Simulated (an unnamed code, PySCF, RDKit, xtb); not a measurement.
**C2H3AlF2: from the formula to a structure**

Only the formula C2H3AlF2 is given. Aim: find the structure of lowest free energy at 200 K, then its properties.

The funnel: GFN2-xTB relaxations, single points with a density functional, relaxations at PBE0-D3(BJ)/pcseg-1, harmonic vibrations, and a last energy at a higher level. All values are calculated.

7 further runs of the same task are left out: 7 set aside as unsound or not needed.

**1. Drawing up candidates**

All bonding patterns within simple valence rules are listed by program: one Lewis structure each, at most two rings and one unusual centre or charged pair. O–O, O–halogen and N–halogen bonds and N–N–N chains are not drawn. That gives 49 candidates.

c013 F/C=[C](\F)[AlH2]; c042 [CH3][Al]([F])[C]F (triplet); c089 [CH][Al]([F])[CH2]F (triplet); c103 C[C][Al]([F])[F]; c118 FC[C][AlH][F] (triplet); c130 FC(F)[CH2][Al] (triplet); c174 FC(F)[CH2][Al]; c177 C[C-](F)[Al+][F]; c179 FC[C-](F)[AlH+]; c186 FC[C@H](F)[Al] (triplet); c203 [CH][AlH][CH](F)F (triplet); c208 FC(F)=[CH][AlH2]; c238 F/C=[C](/F)[AlH2]; c255 [CH2-][Al+][CH](F)F; c290 [CH3][Al]([F])[C]F; c294 F/C=[CH]\[AlH][F]; c309 [CH][C@H](F)[AlH][F] (triplet); c315 F/C=[CH]/[AlH][F]; c334 C[C](F)(F)[Al]; c368 F[C]1(F)[CH2][AlH]1; c370 F[C@@H]1[AlH][C@@H]1F; c375 FC[CH-][Al+][F]; c380 [F][Al-]1([F])[CH+][CH2]1; c389 F[C][AlH][CH2]F (triplet); c426 [CH3][Al+][C-](F)F; c433 C[C](F)(F)[Al] (triplet); c489 F[C][CH2][AlH][F] (triplet); c500 F[C][AlH][CH2]F; c501 [CH][CH2][Al]([F])[F] (triplet); c503 F[C@H]1[AlH][C@@H]1F; c505 FC(F)[C][AlH2]; c508 F[C][CH2][AlH][F]; c538 [CH][CH2][Al]([F])[F]; c569 FC[C][AlH][F]; c580 FC(F)[CH-][AlH+]; c596 FC[C@H](F)[Al]; c607 C=[C](F)[AlH][F]; c631 F[C][C@H](F)[AlH2]; c666 F[C@@H]1[CH2][Al]1[F]; c683 [CH][C](F)(F)[AlH2]; and 9 more.

Candidates are built by distance geometry, with a force field where one applies, in up to four conformers (letters a to d). 10 starts with atoms placed at random are added, to find patterns that the rules miss.

**2. First filter: tight binding**

All 112 starts are relaxed the same way. One of them, c683a (enumerated, embedded by distance geometry and UFF), in full:

Contents of start.xyz:

```xyz
8
c683a
C      0.612191     0.442501     2.505614
C      1.002784    -0.338057     1.243118
Al    -0.160567     0.111346    -0.275040
F      2.329697    -0.053980     0.893612
F      0.913362    -1.695283     1.554643
H      0.770492     1.555770     2.328332
H     -1.708928    -0.106827    -0.200372
H      0.489642     0.690868    -1.611722
```

Launch:

```bash
$ xtb start.xyz --gfn 2 --opt
```

What it wrote (excerpt; [...] marks lines left out):

```text
* xtb version 6.7.1
[...]
          :  # basis functions                  29          :
[...]
          :  # electrons                        28          :
[...]
          :  Hamiltonian                  GFN2-xTB          :
[...]
          :  net charge                          0          :
          :  unpaired electrons                  0          :
[...]
   *** convergence criteria satisfied after 14 iterations ***
[...]
   *** GEOMETRY OPTIMIZATION CONVERGED AFTER 28 ITERATIONS ***
[...]
   *** convergence criteria satisfied after 3 iterations ***
[...]
         ::                     SUMMARY                     ::
         :::::::::::::::::::::::::::::::::::::::::::::::::::::
         :: total energy             -16.313753166386 Eh    ::
         :: gradient norm              0.000801641428 Eh/a0 ::
         :: HOMO-LUMO gap              4.078770806888 eV    ::
         ::.................................................::
         :: SCC energy               -16.428583059970 Eh    ::
         :: -> isotropic ES            0.043491178989 Eh    ::
         :: -> anisotropic ES          0.004665965998 Eh    ::
         :: -> anisotropic XC         -0.008785463252 Eh    ::
         :: -> dispersion             -0.004070055340 Eh    ::
         :: repulsion energy           0.114829893584 Eh    ::
         :: add. restraining           0.000000000000 Eh    ::
         :: total charge               0.000000000000 e     ::
         :::::::::::::::::::::::::::::::::::::::::::::::::::::
[...]
        14        2.0000           -0.4135672             -11.2537 (HOMO)
        15                         -0.2636752              -7.1750 (LUMO)
[...]
          | TOTAL ENERGY              -16.313753166386 Eh   |
          | GRADIENT NORM               0.000801641428 Eh/α |
          | HOMO-LUMO GAP               4.078770806888 eV   |
           -------------------------------------------------
[...]
```

**3. The minima found**

111 of the 112 relaxations converged; 41 ended on a minimum already found. 70 distinct structures remain, the lowest 22 here:

```
label             start                 SMILES after     spin  energy (kcal/mol)           note
c380a             drawn           C=[CH][Al]([F])[F]  singlet                0.0  bonds changed
c819c  drawn and random      [F][AlH]1[CH][CH][F]1 ‡  singlet               42.6  bonds changed
c294a             drawn            F/C=[CH]\[AlH][F]  singlet               45.7               
c179c             drawn      [CH2][C][AlH]([F])[F] ‡  singlet               46.0  bonds changed
c370a             drawn        [F][CH][CH][AlH][F] ‡  singlet               46.6  bonds changed
c315a  drawn and random            F/C=[CH]/[AlH][F]  singlet               46.6               
c607a             drawn             C=[C](F)[AlH][F]  singlet               48.8               
c368a             drawn             C=[C](F)[AlH][F]  singlet               49.6  bonds changed
c103a             drawn             C[C][Al]([F])[F]  singlet               66.1               
 c858            random  [CH][C][AlH]1([F])[H][F]1 ‡  singlet               68.1               
c905b             drawn             C[C][Al]([F])[F]  triplet               72.0               
c905a             drawn             C[C][Al]([F])[F]  triplet               72.3               
c375b             drawn              FC[CH-][Al+][F]  singlet               79.7               
c334a             drawn             C[C-](F)[Al+][F]  singlet               80.6  bonds changed
 c506  random and drawn        F[C@@H]1[CH2][Al]1[F]  singlet               84.4               
c375a             drawn              FC[CH-][Al+][F]  singlet               85.6               
 c995            random  [H][H][AlH]([F])[C][C][F] ‡  singlet               86.2               
c501a             drawn      [CH][CH2][Al]([F])[F] ‡  triplet               86.2               
c309b             drawn      [CH][CH][AlH]([F])[F] ‡  triplet               95.4  bonds changed
c208a             drawn      [F][C]1[CH][AlH2][F]1 ‡  singlet               95.8  bonds changed
c309c             drawn      [CH][CH][AlH]([F])[F] ‡  triplet               99.2  bonds changed
c238a             drawn      [F][C]1[CH][F][AlH2]1 ‡  singlet              100.5  bonds changed
```

‡ marks the bonded skeleton alone, with all bonds drawn single: no Lewis structure was assigned that passes a check against the bond lengths.

GFN2-xTB has no spin polarisation, so it can't rank spin states and is rough for open shells.

**4. Screening with a density functional**

A choice of the minima (the low ones first, few conformers of a pattern, up to a cap) and the lowest that fell apart get a single point at r2SCAN-D4/def2-SVP on the tight-binding geometry, and one at HF/STO-3G for comparison. The lowest singlets are also tried as triplets at the same geometry (label ending in t). The first, c380a:

Contents of input.yaml:

```yaml
crystal:
  periodic: [false, false, false]
  atoms:
    - {symbol: C, position_ang: [0.060788, 0.227755, 0.268008]}
    - {symbol: C, position_ang: [1.094005, 0.932370, -0.180412]}
    - {symbol: Al, position_ang: [0.215838, -0.775657, 1.948048]}
    - {symbol: F, position_ang: [-1.009819, -1.683085, 2.572017]}
    - {symbol: F, position_ang: [1.621513, -0.741669, 2.809232]}
    - {symbol: H, position_ang: [-0.863088, 0.212071, -0.302702]}
    - {symbol: H, position_ang: [1.057821, 1.500155, -1.100536]}
    - {symbol: H, position_ang: [2.027859, 0.970476, 0.360700]}
basis:
  gaussian:
    orbitals: def2-SVP
hamiltonian:
  xc: {name: r2SCAN}
  dispersion: d4
scf:
  lower_state_search: off
output:
  orbitals: {seedname: orbitals}
```

Launch:

```bash
$ dft run input.yaml --threads 1 --pin off --max-ram 2610MiB --events-out events.jsonl --progress --plain --runs-dir runs
```

What it wrote (excerpt; [...] marks lines left out):

```text
Warning: RAYON_NUM_THREADS=1 ignored (pool sized by the plan → 1); use --threads N
Functional definition: r2SCAN
  name "r2SCAN"
[...]
979 factors; their error is unknown
[...]
mean field -14144.68420088 eV, -519.8075567710 hartree, gradient 3.3e-6 eV, S^2 0.000000; 0 other end points of the search recorded, 0 dependent functions left out
reference -14144.68421290 eV, -519.8075572129 hartree; 23, 23 occupied and 66, 66 virtual orbitals, 979 factors
Total energy: -14144.71754120 eV, -519.8087820052 hartree
Checks for a lower state left out: stability, starts, cluster_reference, orbital_swaps, neighbouring_geometries, increment
```

Wall time 1.1 s (1 thread of Intel Xeon 6975P-C (Granite Rapids), shared host).

Relative energies in kcal/mol, each column from its lowest structure that stays in one piece:

```csv
label,SMILES,spin,GFN2-xTB,HF/STO-3G,r2SCAN-D4/def2-SVP
c380a,C=[CH][Al]([F])[F],singlet,0.0,0.0,0.0
c819c,[F][AlH]1[CH][CH][F]1 ‡,singlet,42.6,20.9,52.8
c294a,F/C=[CH]\[AlH][F],singlet,45.7,29.5,54.3
c179c,[CH2][C][AlH]([F])[F] ‡,singlet,46.0,70.0,63.3
c380at,C=[CH][Al]([F])[F],triplet,–,–,92.5
c294at,F/C=[CH]\[AlH][F],triplet,–,–,144.6
c819ct,[F][AlH]1[CH][CH][F]1 ‡,triplet,–,–,153.5
c108,[CH3][F].[F][C][Al] ‡,singlet,206.4,187.2,216.5
```

‡ marks the bonded skeleton alone, with all bonds drawn single: no Lewis structure was assigned that passes a check against the bond lengths.

**5. Patterns that tight binding lost**

Some ordinary bonding patterns rearranged or fell apart under GFN2-xTB. Their starts are relaxed at r2SCAN-D4/def2-SVP instead (label ending in r). The first, c208ar:

Contents of input.yaml:

```yaml
crystal:
  periodic: [false, false, false]
  atoms:
    - {symbol: C, position_ang: [0.917321, -0.320163, 2.099919]}
    - {symbol: C, position_ang: [1.035217, 0.519755, 1.049556]}
    - {symbol: Al, position_ang: [-0.037920, 0.291491, -0.593374]}
    - {symbol: F, position_ang: [0.005640, -1.359971, 2.084820]}
    - {symbol: F, position_ang: [1.648512, -0.099089, 3.211493]}
    - {symbol: H, position_ang: [1.723756, 1.329665, 1.110430]}
    - {symbol: H, position_ang: [-1.109068, -0.885057, -0.711281]}
    - {symbol: H, position_ang: [0.081313, 1.371425, -1.789982]}
basis:
  gaussian:
    orbitals: def2-SVP
hamiltonian:
  xc: {name: r2SCAN}
  dispersion: d4
scf:
  lower_state_search: "off"
relax:
  f_tol: 0.01
output: {orbitals: {seedname: orbitals}}
```

Launch:

```bash
$ dft run input.yaml --threads 1 --pin off --max-ram 2610MiB --events-out events.jsonl --progress --plain --runs-dir runs
```

What it wrote (excerpt; [...] marks lines left out):

```text
Warning: RAYON_NUM_THREADS=1 ignored (pool sized by the plan → 1); use --threads N
[...]
Functional definition: r2SCAN
  name "r2SCAN"
[...]
979 factors; their error is unknown
[...]
mean field -14139.88016476 eV, -519.6310117001 hartree, gradient 5.0e-6 eV, S^2 0.000000; 0 other end points of the search recorded, 0 dependent functions left out
[...]
reference -14139.88017472 eV, -519.6310120660 hartree; 23, 23 occupied and 66, 66 virtual orbitals, 979 factors
[...]
Atom 4 at     1.614633    -0.165004     3.178478 Å, force     0.001491     0.000955     0.001179 eV/Å
Atom 5 at     1.706280     1.320452     1.124281 Å, force     0.002560     0.004280    -0.001087 eV/Å
Atom 6 at    -1.119667    -0.877347    -0.736276 Å, force    -0.001017     0.000844    -0.002167 eV/Å
Atom 7 at     0.144636     1.365304    -1.770951 Å, force    -0.000249    -0.000942     0.000071 eV/Å
Dipole moment:     0.084642     0.098359     0.006798 e Å
Checks for a lower state left out: stability, starts, cluster_reference, orbital_swaps, neighbouring_geometries, increment
```

It took 17 s on 1 thread of Intel Xeon 6975P-C (Granite Rapids), shared host.

Energies at r2SCAN-D4/def2-SVP after that relaxation, from the lowest structure of the screen (which was not relaxed at this level):

```
 label               SMILES     spin  energy (kcal/mol)
c208ar     FC(F)=[CH][AlH2]  singlet              101.4
c368ar  F[C]1(F)[CH2][AlH]1  singlet              129.9
```

**6. Third filter: density-functional geometries**

3 candidates are relaxed at PBE0-D3(BJ)/pcseg-1 (chosen among the lowest in one piece). The first, c380a:

Contents of input.yaml:

```yaml
basis:
  gaussian: {orbitals: pcseg-1.json}
crystal:
  periodic: [false, false, false]
  atoms:
    - symbol: C
      position_ang: [0.060788, 0.227755, 0.268008]
    - symbol: C
      position_ang: [1.094005, 0.932370, -0.180412]
    - symbol: Al
      position_ang: [0.215838, -0.775657, 1.948048]
    - symbol: F
      position_ang: [-1.009819, -1.683085, 2.572017]
    - symbol: F
      position_ang: [1.621513, -0.741669, 2.809232]
    - symbol: H
      position_ang: [-0.863088, 0.212071, -0.302702]
    - symbol: H
      position_ang: [1.057821, 1.500155, -1.100536]
    - symbol: H
      position_ang: [2.027859, 0.970476, 0.360700]
scf: {lower_state_search: off}
relax: {f_tol: 0.003}
hamiltonian: {xc: pbe0, dispersion: d3bj}
```

The basis set pcseg-1 is read from a file made from the Basis Set Exchange's data (not shown).

Launch:

```bash
$ dft run input.yaml --threads 1 --pin off --max-ram 2610MiB --events-out events.jsonl --progress --plain --runs-dir runs
```

What it wrote (excerpt; [...] marks lines left out):

```text
Warning: RAYON_NUM_THREADS=1 ignored (pool sized by the plan → 1); use --threads N
[...]
Functional definition: PBE0
  name "PBE0"
[...]
963 factors; integrals over basis functions are off by at most 2.2e-4 eV
[...]
mean field -14144.13376384 eV, -519.7873285830 hartree, gradient 5.3e-6 eV, S^2 0.000000; 0 other end points of the search recorded, 0 dependent functions left out
[...]
Atom 4 at     1.638299    -0.722030     2.783819 Å, force    -0.000566     0.000201    -0.000871 eV/Å
Atom 5 at    -0.860001     0.209909    -0.303210 Å, force     0.000762     0.000217    -0.000127 eV/Å
Atom 6 at     1.046748     1.496045    -1.098288 Å, force     0.000696     0.000494    -0.000142 eV/Å
Atom 7 at     2.048029     0.976815     0.367929 Å, force    -0.000818    -0.000125    -0.000242 eV/Å
Dipole moment:     0.010125     0.304040    -0.472599 e Å
Checks for a lower state left out: stability, starts, cluster_reference, orbital_swaps, neighbouring_geometries, increment
```

It took 17 s on 1 thread of Intel Xeon 6975P-C (Granite Rapids), shared host.

Energy change by step (eV): 0.0000, -0.0265, -0.0327, -0.0327, -0.0303, -0.0331, -0.0331, -0.0332.

After the run. Bond lengths: C1–C2 1.339 Å, C1–Al3 1.921 Å, Al3–F4 1.664 Å, Al3–F5 1.666 Å, C1–H6 1.094 Å, C2–H7 1.093 Å, C2–H8 1.093 Å. Angles: C2–C1–Al3 120.3°, C1–Al3–F4 123.4°, C1–Al3–F5 119.2°, F4–Al3–F5 117.4°, C1–C2–H7 122.2°, C1–C2–H8 122.2°, C2–C1–H6 117.9°, Al3–C1–H6 121.8°, H7–C2–H8 115.6°.

**7. After refinement**

```
label     spin  r2SCAN-D4/def2-SVP (kcal/mol)  PBE0-D3(BJ)/pcseg-1, relaxed (kcal/mol)  time                                 note
c380a  singlet                            0.0                                      0.0  17 s                                     
c294a  singlet                           54.3                                     51.8  17 s                                     
c819c  singlet                           52.8                                     53.6  32 s  rearranged to [F][CH][CH][AlH][F] ‡
```

‡ marks the bonded skeleton alone, with all bonds drawn single: no Lewis structure was assigned that passes a check against the bond lengths.

c380a: Bond lengths: C1–C2 1.339 Å, C1–Al3 1.921 Å, Al3–F4 1.664 Å, Al3–F5 1.666 Å, C1–H6 1.094 Å, C2–H7 1.093 Å, C2–H8 1.093 Å. Angles: C2–C1–Al3 120.3°, C1–Al3–F4 123.4°, C1–Al3–F5 119.2°, F4–Al3–F5 117.4°, C1–C2–H7 122.2°, C1–C2–H8 122.2°, C2–C1–H6 117.9°, Al3–C1–H6 121.8°, H7–C2–H8 115.6°.

c294a: Bond lengths: C1–C2 1.327 Å, C2–Al3 1.935 Å, C1–F4 1.343 Å, Al3–F5 1.676 Å, C1–H6 1.092 Å, C2–H7 1.092 Å, Al3–H8 1.574 Å. Angles: C1–C2–Al3 124.3°, C2–C1–F4 122.0°, C2–Al3–F5 114.3°, C1–C2–H7 114.5°, Al3–C2–H7 121.2°, C2–C1–H6 127.7°, F4–C1–H6 110.4°, C2–Al3–H8 128.1°, F5–Al3–H8 117.6°.

c819c: Bond lengths: C1–C2 1.315 Å, C1–Al3 1.961 Å, C2–F4 1.406 Å, Al3–F5 1.675 Å, C1–H6 1.087 Å, C2–H7 1.088 Å, Al3–H8 1.575 Å. Angles: C1–C2–F4 114.0°, C2–C1–Al3 100.6°, C1–Al3–F5 117.5°, C1–C2–H7 136.6°, F4–C2–H7 109.5°, C2–C1–H6 120.3°, Al3–C1–H6 139.1°, C1–Al3–H8 124.5°, F5–Al3–H8 117.7°.

**8. Vibrations and thermal terms**

The lowest few in one piece go on as finalists. Harmonic vibrations at PBE0-D3(BJ)/pcseg-1 test each finalist and give the zero-point energy and the thermal terms. The first, c380a:

Contents of input.yaml:

```yaml
crystal:
  periodic: [false, false, false]
  atoms:
    - {symbol: C, position_ang: [0.059620, 0.211595, 0.288775]}
    - {symbol: C, position_ang: [1.096659, 0.925758, -0.166740]}
    - {symbol: Al, position_ang: [0.206671, -0.771323, 1.933150]}
    - {symbol: F, position_ang: [-1.031108, -1.684353, 2.568921]}
    - {symbol: F, position_ang: [1.638299, -0.722030, 2.783819]}
    - {symbol: H, position_ang: [-0.860001, 0.209909, -0.303210]}
    - {symbol: H, position_ang: [1.046748, 1.496045, -1.098288]}
    - {symbol: H, position_ang: [2.048029, 0.976815, 0.367929]}
basis:
  gaussian:
    orbitals: pcseg-1.json
hamiltonian:
  xc: pbe0
  dispersion: d3bj
scf:
  lower_state_search: "off"
phonons: {}
```

The basis set pcseg-1 is read from a file made from the Basis Set Exchange's data (not shown).

Launch:

```bash
$ dft run input.yaml --threads 1 --pin off --max-ram 2610MiB --events-out events.jsonl --progress --plain --runs-dir runs
```

What it wrote (excerpt; [...] marks lines left out):

```text
Warning: RAYON_NUM_THREADS=1 ignored (pool sized by the plan → 1); use --threads N
Functional definition: PBE0
  name "PBE0"
[...]
966 factors; integrals over basis functions are off by at most 2.2e-4 eV
[...]
mean field -14144.16659775 eV, -519.7885352069 hartree, gradient 5.0e-6 eV, S^2 0.000000; 0 other end points of the search recorded, 0 dependent functions left out
[...]
Atom 6 at     1.046748     1.496045    -1.098288 Å, force     0.000687     0.000489    -0.000137 eV/Å
Atom 7 at     2.048029     0.976815     0.367929 Å, force    -0.000868    -0.000153    -0.000230 eV/Å
Dipole moment:     0.010126     0.304040    -0.472599 e Å
Vibrations: 85.04 104.74 230.90 242.31 324.50 475.26 596.01 823.45 915.74 1012.38 1021.24 1056.29 1278.26 1434.73 1660.14 3140.14 3168.64 3230.72 cm⁻¹, zero-point energy 1.289467 eV
Checks for a lower state left out: stability, starts, cluster_reference, orbital_swaps, neighbouring_geometries, increment
```

Run time: 81 s. Hardware: 1 thread of Intel Xeon 6975P-C (Granite Rapids), shared host.

**9. Zero-point energy and free-energy terms**

At 200 K and 1 atm, ideal gas, rigid rotor and harmonic oscillator:

```csv
label,SMILES,spin,point group,lowest mode (cm⁻¹),zero-point (kcal/mol),G − E (kcal/mol)
c380a,C=[CH][Al]([F])[F],singlet,Cs,85,29.7,17.9
c294a,F/C=[CH]\[AlH][F],singlet,Cs,49,27.8,15.9
c819c,[F][CH][CH][AlH][F] ‡,singlet,C1,18,27.3,14.8
```

Chiral structures get −RT ln 2 for their mirror image.

‡ marks the bonded skeleton alone, with all bonds drawn single: no Lewis structure was assigned that passes a check against the bond lengths.

**10. Energies at the top level**

Each finalist gets a single point at CCSD(T)/def2-SVP + MP2/def2-TZVPP - MP2/def2-SVP.

c380a, CCSD(T)/def2-SVP:

input.yaml, as its differences from that of step 8:

```diff
@@ -13,8 +13,5 @@
   gaussian:
-    orbitals: pcseg-1.json
-hamiltonian:
-  xc: pbe0
-  dispersion: d3bj
-scf:
-  lower_state_search: "off"
-phonons: {}
+    orbitals: def2-SVP
+correlation:
+  method: ccsd_t
+  frozen_orbitals: {Al: 5, F: 1, C: 1, H: 0}
```

Launch:

```bash
$ dft run input.yaml --threads 1 --pin off --max-ram 2610MiB --events-out events.jsonl --progress --plain --runs-dir runs
```

What it wrote (excerpt; [...] marks lines left out):

```text
Warning: RAYON_NUM_THREADS=1 ignored (pool sized by the plan → 1); use --threads N
Functional definition: HF
  name "HF"
[...]
861 factors; integrals over basis functions are off by at most 1.3e-3 eV
[...]
mean field -14098.76656601 eV, -518.1201148136 hartree, gradient 1.8e-6 eV, S^2 0.000000; 0 other end points of the search recorded, 0 dependent functions left out
9 core orbitals not correlated: weight in the atoms' cores, before any rotation towards them, 1.000 or more for the frozen orbitals, at most 0.000 for the correlated occupied ones
reference -14098.76656601 eV, -518.1201148136 hartree; 14, 14 occupied and 66, 66 virtual orbitals, 861 factors
second order -18.85180975 eV of doubles, -0.00000000 eV of singles
cycle   1  -19.07851247 eV  change   -2.3e-1 eV  update   1.0e-1
[...]
cycle   9  -19.63560927 eV  change   -5.6e-6 eV  update   2.3e-5
perturbative correction -0.45935839 eV, -0.0168811094 hartree
Total energy: -14118.86153366 eV, -518.8585912541 hartree
```

It took 7.2 s on 1 thread of Intel Xeon 6975P-C (Granite Rapids), shared host.

**11. c380a at MP2/def2-TZVPP**

input.yaml, as its differences from that of step 10:

```diff
@@ -1 +1,3 @@
+basis:
+  gaussian: {orbitals: def2-TZVPP}
 crystal:
@@ -11,7 +13,2 @@
     - {symbol: H, position_ang: [2.048029, 0.976815, 0.367929]}
-basis:
-  gaussian:
-    orbitals: def2-SVP
-correlation:
-  method: ccsd_t
-  frozen_orbitals: {Al: 5, F: 1, C: 1, H: 0}
+correlation: {method: mp2, frozen_orbitals: {Al: 5, F: 1, C: 1, H: 0}}
```

Launch:

```bash
$ dft run input.yaml --threads 1 --pin off --max-ram 2610MiB --events-out events.jsonl --progress --plain --runs-dir runs
```

What it wrote (excerpt; [...] marks lines left out):

```text
Warning: RAYON_NUM_THREADS=1 ignored (pool sized by the plan → 1); use --threads N
Functional definition: HF
  name "HF"
[...]
1280 factors; integrals over basis functions are off by at most 7.0e-4 eV
[...]
mean field -14110.50107055 eV, -518.5513499015 hartree, gradient 2.7e-6 eV, S^2 0.000000; 0 other end points of the search recorded, 0 dependent functions left out
9 core orbitals not correlated: weight in the atoms' cores, before any rotation towards them, 1.000 or more for the frozen orbitals, at most 0.000 for the correlated occupied ones
reference -14110.50107055 eV, -518.5513499015 hartree; 14, 14 occupied and 185, 185 virtual orbitals, 1280 factors
second order -24.34551567 eV of doubles, -0.00000000 eV of singles
Total energy: -14134.84658622 eV, -519.4460311005 hartree
```

It took 5.1 s on 1 thread of Intel Xeon 6975P-C (Granite Rapids), shared host.

[end of part 1 of 2]
